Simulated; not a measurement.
# BiSb3O: a trial structure relaxed, part 3 of 3

Aim: relax a trial structure of BiSb3O and see where it ends.

DFT PBE, scalar-relativistic, plane waves, PAW. The steps go on from the part before.

## 4. Final relaxation

The end of the coarse run is made exact in the group found at a tolerance of 0.06 Å and reduced to its primitive cell.

File input.yaml:

```yaml
crystal:
  lattice:
    - [6.5096136948, 0.0, 0.0]
    - [-3.2548068474, 5.6374908285, 0.0]
    - [0.0, 0.0, 4.1895500379]
  atoms:
    - { symbol: Sb, position: [0.5, 0.0, 0.0] }
    - { symbol: Sb, position: [0.0, 0.5, 0.0] }
    - { symbol: Sb, position: [0.5, 0.5, 0.0] }
    - { symbol: Bi, position: [0.0, 0.0, 0.0] }
    - { symbol: O, position: [0.0, 0.0, 0.5] }
basis:
  ecutwfc: 420
kpoints:
  mp_grid: { grid: [6, 6, 10] }
hamiltonian:
  xc: pbe
scf:
  occupations: { method: gaussian, width: 0.1 }
output:
  forces: true
  stress: true
  eigenvalues: true
relax:
  adjacent_minimum: "off"
  f_tol: 0.01
  max_steps: 80
  cell: { stress_tol: 0.05 }
```

Command:

```
dft run input.yaml --threads 1 --pin off --max-ram 2560MiB --backend cpu --events-out ev --progress --plain --runs-dir out
```

The log of the run, cut to the lines that bear on the results:

```text
Warning: RAYON_NUM_THREADS=1 ignored (pool sized by the plan → 1); use --threads N
[...]
Pseudopotentials: kind: paw
Pseudopotential: Sb, paw, valence charge 15, recommended cutoff 420 eV (normal), Sb.paw
Pseudopotential: Bi, paw, valence charge 15, recommended cutoff 420 eV (normal), Bi.paw
Pseudopotential: O, paw, valence charge 6, recommended cutoff 420 eV (normal), O.paw
Functional definition: PBE
[...]
Crystal: 5 atoms, lattice volume = 153.748 Å³
[...]
  cell:  # Å, volume = 154.0997 Å³
    - [6.495439682091543, 0.0, 0.0]
    - [-3.2477198410457717, 5.625215773440795, 0.0]
    - [0.0, 0.0, 4.21749088246239]
  atoms:
    - { symbol: Sb, position: [0.5, -1.4056606904383795e-36, 0.0] }
    - { symbol: Sb, position: [5.551115123125783e-17, 0.5000000000000001, 0.0] }
    - { symbol: Sb, position: [0.5, 0.5000000000000001, 0.0] }
    - { symbol: Bi, position: [3.574916542938987e-37, 7.072786385433618e-37, 0.0] }
    - { symbol: O, position: [-7.541537979394148e-37, -3.60311759257939e-37, 0.5] }
```

It took 48 s on 1 thread of Intel Xeon Platinum 8259CL at 2.50GHz (Skylake/Cascade Lake), shared host; peak memory 0.59 GiB.

Relaxation path:

```csv
step,energy from step 1 (eV/cell),largest force component (eV/Å),pressure (GPa),volume (Å³)
1,0.0000,0.0000,0.16,153.75
2,-0.0023,0.0000,0.04,154.05
3,-0.0025,0.0000,0.01,154.10
4,-0.0027,0.0000,0.02,154.10
```

Step 1 is the start. Step 4 repeats the geometry before it on a plane-wave basis chosen anew for that cell, so its energy need not be comparable with the rows above.

|  | before | after | change |
| --- | --- | --- | --- |
| a (Å) | 6.510 | 6.495 | -0.2 % |
| b (Å) | 6.510 | 6.495 | -0.2 % |
| c (Å) | 4.190 | 4.217 | +0.7 % |
| volume (Å³/atom) | 30.75 | 30.82 | +0.2 % |
| shortest distance (Å) | 2.095 | 2.109 | +0.7 % |
| space group (0.01 Å) | P6/mmm | P6/mmm | same |

The run keeps the 24 symmetry operations of the start, so it could not have lowered the symmetry.

## 5. What came out

What follows sums up all 3 parts. Changes of volume or cell count from the first structure of part 1.

| quantity | value |
| --- | --- |
| symmetry at the end (tolerance 0.05 Å) | space group P6/mmm (No. 191) |
| conventional cell | a = 6.495 Å, b = 6.495 Å, c = 4.217 Å, α = 90.00°, β = 90.00°, γ = 120.00° |
| volume | 30.82 Å³/atom |
| energy over the elements (uncorrected; H, N, O, F and Cl as molecules) | +0.27 eV/atom |
| gap on the mesh | none (metal) |

In words: The space group P6/mmm (No. 191) is kept, and the volume per atom grows by 4.3 % from the first guess. With a positive formation energy it can't be a ground state. No finished test with a distortion of lower symmetry is shown, so the end may be a saddle point. Spin-orbit coupling is left out for Bi, Sb.
